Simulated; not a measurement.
# Be3Sn: what a guessed cell relaxes into

Where does this trial cell of Be3Sn go when cell and atoms are let free?

Computed with an electronic-structure code (DFT PBE, scalar-relativistic, plane waves, PAW, unless a step's input says otherwise).

## 1. The starting structure

Symmetry: Pm-3m, No. 221, cubic system. Conventional cell: a = 3.939 Å, b = 3.939 Å, c = 3.939 Å, α = 90.00°, β = 90.00°, γ = 90.00°. Be (site symmetry 4/mmm) is surrounded by 8 Be at 2.79 Å and 4 Sn at 2.79 Å. Sn (site symmetry m-3m) is surrounded by 12 Be at 2.79 Å.

As a file:

```
CELL_PARAMETERS angstrom
3.93927 0.00000 0.00000
0.00000 3.93927 0.00000
0.00000 0.00000 3.93927
ATOMIC_POSITIONS crystal
Be 0.00000 0.50000 0.50000
Be 0.50000 0.00000 0.50000
Be 0.50000 0.50000 0.00000
Sn 0.00000 0.00000 0.00000
```

A structure generator made this guess: random cell by space group and Wyckoff sites (Pm-3m, No. 221). Its size is a rough estimate.

## 2. Probe: one point on a coarse mesh

Input file input.yaml:

```yaml
crystal:
  lattice:
    - [3.9392659, 0.0, 0.0]
    - [0.0, 3.9392659, 0.0]
    - [0.0, 0.0, 3.9392659]
  atoms:
    - { symbol: Be, position: [0.0, 0.5, 0.5] }
    - { symbol: Be, position: [0.5, 0.0, 0.5] }
    - { symbol: Be, position: [0.5, 0.5, 0.0] }
    - { symbol: Sn, position: [0.0, 0.0, 0.0] }
basis:
  ecutwfc: 420
kpoints:
  mp_grid: { grid: [4, 4, 4] }
hamiltonian:
  xc: pbe
scf:
  occupations: { method: gaussian, width: 0.1 }
  lower_state_search: "off"
output:
  forces: true
  stress: true
  eigenvalues: true
```

Started as:

```
$ dft run input.yaml --threads 1 --pin off --max-ram 2048MiB --backend cpu --events-out ev --progress --plain --runs-dir out
```

What it wrote, shortened:

```text
[...]
SCF converged after 6 iterations
Free energy (F): -6299.505084 eV
[...]
E sigma→0 (E₀):  -6299.499856 eV
Entropy (-TS):   -0.010456 eV (-2.614 meV/atom)
Fermi energy:    8.011875 eV
[...]
--- Forces (eV/Å), atoms counted from 1 ---
  atom   1  Be     0.00000000     0.00000000    -0.00000000
  atom   2  Be     0.00000000    -0.00000000    -0.00000000
  atom   3  Be     0.00000000     0.00000000    -0.00000000
  atom   4  Sn     0.00000000    -0.00000000    -0.00000000
[...]
--- Stress (GPa, compression-positive) ---
      -10.679884      -0.000000       0.000000
        0.000000     -10.679884       0.000000
        0.000000       0.000000     -10.679884
  P = ⅓ Tr σ = -10.6799 GPa (-106.799 kbar)
--- Band table (eV; the first three rows and the last of 10) ---
  k-point 0: bands = ["-13.6034", "-13.6034", "-13.5661", "-13.5661", "-13.5661", "-2.8104", "5.4026", "5.4026", "5.4026", "7.4139", "8.9216", "8.9216", "12.7667", "12.7667"]
[...]
```

Run time: 1.3 s. Hardware: 1 thread of Intel Xeon Platinum 8375C at 2.90GHz (Ice Lake), shared host; peak memory 0.35 GiB.

The probe gives pressure -10.7 GPa, largest force 0.00 eV/Å, gap on this mesh none (metal). A cheap, loose relaxation comes first.

## 3. A loose first relaxation

input.yaml, as its differences from that of step 2:

```diff
@@ -23 +23,6 @@
   eigenvalues: true
+relax:
+  adjacent_minimum: "off"
+  f_tol: 0.04
+  max_steps: 70
+  cell: { stress_tol: 0.4 }
```

Started as:

```
$ dft run input.yaml --threads 1 --pin off --max-ram 2048MiB --backend cpu --events-out ev --progress --plain --runs-dir out
```

What it wrote:

```text
Warning: RAYON_NUM_THREADS=1 ignored (pool sized by the plan → 1); use --threads N
Engine: dft, x86_64-unknown-linux-gnu
Pseudopotentials: kind: paw
Pseudopotential: Be, paw, valence charge 2, recommended cutoff 420 eV (normal), Be.paw
Pseudopotential: Sn, paw, valence charge 14, recommended cutoff 420 eV (normal), Sn.paw
Functional definition: PBE
  parameter kappa = 0.804
  parameter beta = 0.06672455060314922
  exchange = pbe_x(kappa = kappa, mu = beta*pi^2/3)
  correlation = pbe_c(beta = beta)
Crystal: 4 atoms, lattice volume = 61.129 Å³
Basis set: ecut = 420 eV, 1213 PW (Γ), exchange–correlation on 54×54×54 points (8 copies of the dense FFT grid, shifted against one another)
Bands: 14, of which v1, the nominal top of the filled ones, is band 10 counted from 1 (9 counted from 0)
Symmetry: 48 space group operations
Space group: Pm-3m (ITA 221), of the structure as read, at distance tolerance 3.9e-5 Å
k-points: 10 of 64
Non-local potential: Be, projectors of the file, l = 0: 2, l = 1: 2, l = 2: 1
Non-local potential: Sn, projectors of the file, l = 0: 2, l = 1: 2, l = 2: 2, l = 3: 2
PAW form: soft (Blöchl's): semilocal exchange-correlation on the pseudo side does not see the compensation charge
PAW one-centre angular grid: Be, 110 points (default); XC on 64 Gauss nodes
PAW one-centre angular grid: Sn, 590 points (default); XC on 64 Gauss nodes
Initial density: superposition of atomic densities (neutral atoms: chi_scale 0, normalization atom), corrected by the library's trained network
Initial wavefunctions: pseudopotential atomic-orbital guess
Functional: x = pbe(κ = 0.804, μ = 0.2195149727645171), c = pbe(β = 0.06672455060314922)
SCF iter   1: F=—  HF=-6299.508648 eV  |F-HF|=—  |Δ(HF+E_count)|=         —  Δρ=2.35e-3  dr2=7.00e-3  ethr=1.77e-3  ⟨swp⟩=5.6  Hψ=789  notcnv=0
preconditioner: auto → Resta (q_TF=auto, 2.265 Å⁻¹)  ε∞=5.6  [insulator: Δε(μ)=0.161 eV  Ē_g=7.022 eV  σ=0.100 eV  W_gap=0.64  n_scr=18 (ndim 8)  ℏωp=15.0 eV  f_vac=0.000  D(μ)=2.05/eV (n_scr^D=18)  ε∞_Penn≈5.6]
SCF iter   2: F=—  HF=-6299.505738 eV  |F-HF|=—  |Δ(HF+E_count)|=   2.91e-3  Δρ=1.19e-3  dr2=1.85e-3  ethr=3.50e-5  ⟨swp⟩=1.2  Hψ=222  notcnv=0
SCF iter   3: F=—  HF=-6299.505177 eV  |F-HF|=—  |Δ(HF+E_count)|=   5.61e-4  Δρ=2.54e-4  dr2=3.72e-5  ethr=9.27e-6  ⟨swp⟩=2.3  Hψ=203  notcnv=0
SCF iter   4: F=—  HF=-6299.505084 eV  |F-HF|=—  |Δ(HF+E_count)|=   9.28e-5  Δρ=4.61e-5  dr2=1.12e-6  ethr=1.86e-7  ⟨swp⟩=2.0  Hψ=233  notcnv=0
SCF iter   5: F=—  HF=-6299.505084 eV  |F-HF|=—  |Δ(HF+E_count)|=   1.97e-7  Δρ=1.47e-5  dr2=1.13e-7  ethr=5.59e-9  ⟨swp⟩=2.6  Hψ=234  notcnv=0
SCF iter   6: F=-6299.505084 eV  HF=-6299.505084 eV  |F-HF|=1.32e-9  |Δ(HF+E_count)|=   2.73e-8  Δρ=2.02e-6  dr2=1.63e-9  ethr=5.00e-10  ⟨swp⟩=5.3  Hψ=632  notcnv=0
SCF 1 converged in 6 iterations: F = -6299.505084 eV  dr2 = 1.63e-9
relax step   1: F+E_penalty+E_count = -6299.50508386 eV  Δ(F+E_penalty+E_count) = +0.000e0 eV  max|allowed force component| = 2.975e-30 eV/Å  Δτ_max = 0.0000 Å  P = -10.680 GPa  Ω = 61.129 Å³  (6 SCF iters, dr2 threshold 1.00e-7 eV, accepted)
Crystal: 4 atoms, lattice volume = 52.617 Å³
Basis set: ecut = 420 eV, 1021 PW (Γ), exchange–correlation on 54×54×54 points (8 copies of the dense FFT grid, shifted against one another)
Initial density: handed on by an earlier stage of this run
Initial wavefunctions: those handed on with the density
iter 1 solved again at ethr=2.15e-4 eV; its pass at ethr=3.10e-3 eV (dr2=4.29e-2 eV) is discarded
SCF iter   1: F=—  HF=-6299.859870 eV  |F-HF|=—  |Δ(HF+E_count)|=         —  Δρ=6.50e-3  dr2=4.50e-2  ethr=2.15e-4  ⟨swp⟩=1.0  Hψ=976  notcnv=0
preconditioner: auto → none  [metal: Δε(μ)=0.126 eV  Ē_g=16.120 eV  σ=0.100 eV  W_gap=0.47  n_scr=6 (ndim 8)  ℏωp=22.9 eV  f_vac=0.000  D(μ)=3.08/eV (n_scr^D=26)]
SCF iter   2: F=—  HF=-6299.842984 eV  |F-HF|=—  |Δ(HF+E_count)|=   1.69e-2  Δρ=2.16e-3  dr2=2.49e-3  ethr=2.15e-4  ⟨swp⟩=2.2  Hψ=236  notcnv=0
SCF iter   3: F=—  HF=-6299.841965 eV  |F-HF|=—  |Δ(HF+E_count)|=   1.02e-3  Δρ=8.91e-4  dr2=2.85e-4  ethr=1.25e-5  ⟨swp⟩=2.5  Hψ=243  notcnv=0
SCF iter   4: F=—  HF=-6299.841881 eV  |F-HF|=—  |Δ(HF+E_count)|=   8.32e-5  Δρ=1.53e-4  dr2=6.62e-6  ethr=1.42e-6  ⟨swp⟩=2.8  Hψ=235  notcnv=0
SCF iter   5: F=-6299.841881 eV  HF=-6299.841881 eV  |F-HF|=1.58e-8  |Δ(HF+E_count)|=   9.14e-7  Δρ=1.64e-5  dr2=1.19e-7  ethr=2.00e-9  ⟨swp⟩=6.6  Hψ=760  notcnv=0
SCF 2 converged in 5 iterations: F = -6299.841881 eV  dr2 = 1.19e-7
relax step   2: F+E_penalty+E_count = -6299.84188055 eV  Δ(F+E_penalty+E_count) = -3.368e-1 eV  max|allowed force component| = 5.033e-31 eV/Å  Δτ_max = 0.0000 Å  P = -0.603 GPa  Ω = 52.617 Å³  energy of the carried Pulay correction = +1.913e-3 eV  (5 SCF iters, dr2 threshold 4.00e-7 eV, accepted)
Crystal: 4 atoms, lattice volume = 52.183 Å³
iter 1 solved again at ethr=6.53e-7 eV; its pass at ethr=3.10e-3 eV (dr2=1.31e-4 eV) is discarded
SCF iter   1: F=—  HF=-6299.842619 eV  |F-HF|=—  |Δ(HF+E_count)|=         —  Δρ=4.18e-4  dr2=1.71e-4  ethr=6.53e-7  ⟨swp⟩=2.0  Hψ=897  notcnv=0
preconditioner: auto → none  [metal: Δε(μ)=0.109 eV  Ē_g=16.238 eV  σ=0.100 eV  W_gap=0.49  n_scr=6 (ndim 8)  ℏωp=23.0 eV  f_vac=0.000  D(μ)=3.48/eV (n_scr^D=32)]
SCF iter   2: F=—  HF=-6299.842614 eV  |F-HF|=—  |Δ(HF+E_count)|=   4.25e-6  Δρ=1.50e-4  dr2=1.08e-5  ethr=6.53e-7  ⟨swp⟩=2.8  Hψ=233  notcnv=0
SCF iter   3: F=—  HF=-6299.842610 eV  |F-HF|=—  |Δ(HF+E_count)|=   4.06e-6  Δρ=6.06e-5  dr2=1.40e-6  ethr=5.42e-8  ⟨swp⟩=2.0  Hψ=234  notcnv=0
SCF iter   4: F=-6299.842610 eV  HF=-6299.842610 eV  |F-HF|=3.40e-8  |Δ(HF+E_count)|=   4.99e-7  Δρ=1.69e-5  dr2=8.35e-8  ethr=2.00e-9  ⟨swp⟩=5.6  Hψ=686  notcnv=0
SCF 3 converged in 4 iterations: F = -6299.842610 eV  dr2 = 8.35e-8
relax step   3: F+E_penalty+E_count = -6299.84260984 eV  Δ(F+E_penalty+E_count) = -7.293e-4 eV  max|allowed force component| = 8.762e-31 eV/Å  Δτ_max = 0.0000 Å  P = +0.146 GPa  Ω = 52.183 Å³  energy of the carried Pulay correction = +2.019e-3 eV  (4 SCF iters, dr2 threshold 4.00e-7 eV, accepted)
Basis set: ecut = 420 eV, 1021 PW (Γ), exchange–correlation on 50×50×50 points (8 copies of the dense FFT grid, shifted against one another)
Initial wavefunctions: pseudopotential atomic-orbital guess (no wavefunctions were taken with the density)
iter 1 solved again at ethr=8.41e-7 eV; its pass at ethr=3.10e-3 eV (dr2=1.68e-4 eV) is discarded
SCF iter   1: F=—  HF=-6299.841146 eV  |F-HF|=—  |Δ(HF+E_count)|=         —  Δρ=1.33e-4  dr2=1.31e-6  ethr=8.41e-7  ⟨swp⟩=2.3  Hψ=1130  notcnv=0
preconditioner: auto → none  [metal: Δε(μ)=0.108 eV  Ē_g=16.249 eV  σ=0.100 eV  W_gap=0.49  n_scr=6 (ndim 8)  ℏωp=23.0 eV  f_vac=0.000  D(μ)=3.51/eV (n_scr^D=32)]
SCF iter   2: F=—  HF=-6299.841020 eV  |F-HF|=—  |Δ(HF+E_count)|=   1.26e-4  Δρ=6.26e-5  dr2=3.33e-7  ethr=6.57e-9  ⟨swp⟩=2.1  Hψ=236  notcnv=0
SCF iter   3: F=—  HF=-6299.841021 eV  |F-HF|=—  |Δ(HF+E_count)|=   9.44e-7  Δρ=1.53e-5  dr2=6.69e-8  ethr=1.67e-9  ⟨swp⟩=2.2  Hψ=207  notcnv=0
SCF iter   4: F=-6299.841021 eV  HF=-6299.841021 eV  |F-HF|=3.61e-9  |Δ(HF+E_count)|=   3.17e-8  Δρ=3.96e-6  dr2=2.38e-9  ethr=1.28e-11  ⟨swp⟩=3.8  Hψ=635  notcnv=0
SCF 4 converged in 4 iterations: F = -6299.841021 eV  dr2 = 2.38e-9
relax step   4: F+E_penalty+E_count = -6299.84102081 eV  Δ(F+E_penalty+E_count) = +1.589e-3 eV  max|allowed force component| = 1.068e-31 eV/Å  Δτ_max = 0.0000 Å  P = +0.122 GPa  Ω = 52.183 Å³  stress off target by 1.22e-1 GPa  SCF on the basis re-selected at this cell (its energy is not comparable with the rows above)  (4 SCF iters)
basis re-selected at this cell: Δ(F+E_penalty+E_count) = +1.589e-3 eV, ΔP = -0.024 GPa vs the last step (what re-selecting the basis moved, of the pressure what is left beyond the Pulay correction that the steps carried, after the strain that the cell walked since its last selection, with what the two solves' SCF thresholds leave and, on support functions, any second-order correction that the steps lacked; it is no measure of the basis error at this ecutwfc). The dense FFT grid was sized anew with the basis: this SCF ran on 25×25×25 points, the steps before it on 27×27×27, so part of this shift can come from that change (see relax.cell in the input reference). This SCF's stress stands 1.22e-1 GPa from its target on what of the cell is left free (relax.cell.stress_tol is 4.00e-1 GPa) and its largest allowed force component is 1.07e-31 eV/Å (relax.f_tol is 4.00e-2 eV/Å): within both
SCF converged after 4 iterations
Free energy (F): -6299.841021 eV
Harris-Foulkes:  -6299.841021 eV  (|F-HF|=3.61e-9)
Internal energy: -6299.823465 eV  (E = F + TS)
E sigma→0 (E₀):  -6299.832243 eV
Entropy (-TS):   -0.017556 eV (-4.389 meV/atom)
Fermi energy:    9.931586 eV
--- Per-component energies (eV) ---
  E_band       = -68.490027
  E_kinetic    = 243.433358
  E_local      = -1057.188373  (includes V_loc(G=0)·N_el)
  E_nonlocal   = -18.358804
  E_hartree    = 641.363580
  E_xc         = -438.885805
  E_vxc        = -155.058796  (∫ρ·V_xc dr)
  E_paw        = -4317.647786  (= ΣΔE_a)
  E_vpaw       = -364.045848  (= ΣTr[D̂ρ^β])
  E_aug_tail   = -0.000002  (compensation charges beyond the density's cutoff)
  E_ewald      = -1352.539634
  E_smearing   = -0.017556  (= −TS)
  E_closure    = -0.000000  (closes the sum)
  Σ components = -6299.841021   (vs F -6299.841021, Δ=0.00e0)
--- Forces (eV/Å), atoms counted from 1 ---
  atom   1  Be     0.00000000    -0.00000000     0.00000000
  atom   2  Be     0.00000000    -0.00000000    -0.00000000
  atom   3  Be    -0.00000000    -0.00000000    -0.00000000
  atom   4  Sn     0.00000000    -0.00000000    -0.00000000
  max |Σ_I F_I| component: 1.27e-31 eV/Å
--- Stress (GPa, compression-positive) ---
        0.122487       0.000000      -0.000000
       -0.000000       0.122487      -0.000000
       -0.000000      -0.000000       0.122487
  P = ⅓ Tr σ = 0.1225 GPa (1.225 kbar)
--- Band table (eV; the first three rows and the last of 10) ---
  k-point 0: bands = ["-11.8843", "-11.8843", "-11.8174", "-11.8174", "-11.8174", "-2.0293", "6.7995", "6.7995", "6.7995", "9.8197", "11.0406", "11.0406", "14.9550", "14.9550"]
  k-point 1: bands = ["-11.8840", "-11.8513", "-11.8311", "-11.8311", "-11.8164", "-1.4663", "3.9737", "7.5207", "7.5207", "10.6923", "11.2030", "12.8977", "12.8977", "14.1701"]
  k-point 2: bands = ["-11.8838", "-11.8447", "-11.8447", "-11.8183", "-11.8155", "-0.4005", "1.7348", "9.2320", "9.2320", "10.1087", "10.1087", "11.4193", "11.6784", "12.8553"]
  k-point 9: bands = ["-11.8663", "-11.8663", "-11.8663", "-11.7777", "-11.7777", "3.7294", "4.5917", "4.5917", "4.5917", "6.0830", "8.2128", "8.2128", "8.2128", "19.5620"]
--- Relaxed structure (3 steps of the walk, 3 accepted, 1 SCFs on fresh bases) ---
  F+E_penalty+E_count = -6299.84102081 eV   max|allowed force component| = 1.068e-31 eV/Å   (the final SCF, on the basis selected at the relaxed cell)
  cell:  # Å, volume = 52.1832 Å³
    - [3.7368886703683635, 1.2839532962581571e-33, 5.1358131850326295e-34]
    - [2.5679065925163148e-34, 3.7368886703683635, 1.1234591342258874e-34]
    - [5.1358131850326295e-34, 1.4444474582904269e-34, 3.736888670368364]
  atoms:
    - { symbol: Be, position: [5.540932394634406e-34, 0.5, 0.5] }
    - { symbol: Be, position: [0.5, 4.074214996054745e-35, 0.5] }
    - { symbol: Be, position: [0.5, 0.5, -6.518743993687499e-35] }
    - { symbol: Sn, position: [2.2815603977906334e-34, 2.037107498027353e-34, 9.778115990531274e-35] }
```

It took 3 s on 1 thread of Intel Xeon Platinum 8375C at 2.90GHz (Ice Lake), shared host; peak memory 0.37 GiB.

Relaxation path:

| step | E - E(step 1) (eV/cell) | largest force component (eV/Å) | pressure (GPa) | volume (Å³) |
| --- | --- | --- | --- | --- |
| 1 | 0.0000 | 0.0000 | -10.68 | 61.13 |
| 2 | -0.3368 | 0.0000 | -0.60 | 52.62 |
| 3 | -0.3375 | 0.0000 | 0.15 | 52.18 |
| 4 | -0.3359 | 0.0000 | 0.12 | 52.18 |

Step 1 is the start. Step 4 repeats the geometry before it on a plane-wave basis chosen anew for that cell, so its energy need not be comparable with the rows above.

|  | before | after | change |
| --- | --- | --- | --- |
| a (Å) | 3.939 | 3.737 | -5.1 % |
| b (Å) | 3.939 | 3.737 | -5.1 % |
| c (Å) | 3.939 | 3.737 | -5.1 % |
| volume (Å³/atom) | 15.28 | 13.05 | -14.6 % |
| shortest distance (Å) | 2.785 | 2.642 | -5.1 % |
| space group (0.01 Å) | Pm-3m | Pm-3m | same |

The run keeps the 48 symmetry operations of the start, so it could not have lowered the symmetry.

## 4. Another rough relaxation

The end of the coarse run is made exact in the group found at a tolerance of 0.06 Å and reduced to its primitive cell.

input.yaml, as its differences from that of step 3:

```diff
@@ -2,5 +2,5 @@
   lattice:
-    - [3.9392659, 0.0, 0.0]
-    - [0.0, 3.9392659, 0.0]
-    - [0.0, 0.0, 3.9392659]
+    - [3.7368886704, 0.0, 0.0]
+    - [0.0, 3.7368886704, 0.0]
+    - [0.0, 0.0, 3.7368886704]
   atoms:
@@ -13,3 +13,3 @@
 kpoints:
-  mp_grid: { grid: [4, 4, 4] }
+  mp_grid: { grid: [6, 6, 6] }
 hamiltonian:
```

Started as:

```
$ dft run input.yaml --threads 1 --pin off --max-ram 2048MiB --backend cpu --events-out ev --progress --plain --runs-dir out
```

What it wrote, shortened:

```text
Warning: RAYON_NUM_THREADS=1 ignored (pool sized by the plan → 1); use --threads N
[...]
[... 4 set-up lines as earlier in the session ...]
[...]
Crystal: 4 atoms, lattice volume = 52.183 Å³
Basis set: ecut = 420 eV, 1021 PW (Γ), exchange–correlation on 50×50×50 points (8 copies of the dense FFT grid, shifted against one another)
Bands: 14, of which v1, the nominal top of the filled ones, is band 10 counted from 1 (9 counted from 0)
[... 1 set-up line as earlier in the session ...]
Space group: Pm-3m (ITA 221), of the structure as read, at distance tolerance 3.7e-5 Å
k-points: 20 of 216
[...]
SCF iter   1: F=—  HF=-6300.071832 eV  |F-HF|=—  |Δ(HF+E_count)|=         —  Δρ=1.69e-3  dr2=9.58e-4  ethr=1.77e-3  ⟨swp⟩=5.5  Hψ=1579  notcnv=0
[...]
  k-point 0: bands = ["-11.7678", "-11.7678", "-11.6988", "-11.6988", "-11.6988", "-1.9813", "6.8681", "6.8681", "6.8681", "9.9230", "11.1467", "11.1467", "15.0577", "15.0577"]
[...]
--- Relaxed structure (3 steps of the walk, 3 accepted, 1 SCFs on fresh bases) ---
  F+E_penalty+E_count = -6300.07125572 eV   max|allowed force component| = 9.861e-31 eV/Å   (the final SCF, on the basis selected at the relaxed cell)
  cell:  # Å, volume = 51.8177 Å³
    - [3.7281444285153436, 2.5679065925163143e-34, -1.2839532962581572e-34]
    - [3.851859888774472e-34, 3.7281444285153436, -1.2839532962581572e-34]
    - [3.851859888774472e-34, -1.2839532962581572e-34, 3.7281444285153436]
  atoms:
    - { symbol: Be, position: [-4.026431884285125e-37, 0.49999999999999994, 0.49999999999999994] }
    - { symbol: Be, position: [0.49999999999999994, 1.879001545999887e-36, 0.49999999999999994] }
    - { symbol: Be, position: [0.49999999999999994, 0.49999999999999994, -6.710719807148467e-38] }
    - { symbol: Sn, position: [1.7447871498556067e-36, 8.052863768571213e-37, 2.013215942143023e-37] }
```

Wall time 4.4 s (1 thread of Intel Xeon Platinum 8375C at 2.90GHz (Ice Lake), shared host); peak memory 0.38 GiB.

The steps of the relaxation:

```csv
step,energy from step 1 (eV/cell),largest force component (eV/Å),pressure (GPa),volume (Å³)
1,0.0000,0.0000,-0.65,52.18
2,-0.0006,0.0000,0.45,51.57
3,-0.0008,0.0000,0.00,51.82
4,-0.0008,0.0000,-0.01,51.82
```

Step 1 is the start. Step 4 repeats the geometry before it on a plane-wave basis chosen anew for that cell, so its energy need not be comparable with the rows above.

|  | before | after | change |
| --- | --- | --- | --- |
| a (Å) | 3.737 | 3.728 | -0.2 % |
| b (Å) | 3.737 | 3.728 | -0.2 % |
| c (Å) | 3.737 | 3.728 | -0.2 % |
| volume (Å³/atom) | 13.05 | 12.95 | -0.7 % |
| shortest distance (Å) | 2.642 | 2.636 | -0.2 % |
| space group (0.01 Å) | Pm-3m | Pm-3m | same |

Forces and stress were held to the start's 48 operations: a distortion of lower symmetry was not tested.

[end of part 1 of 2]
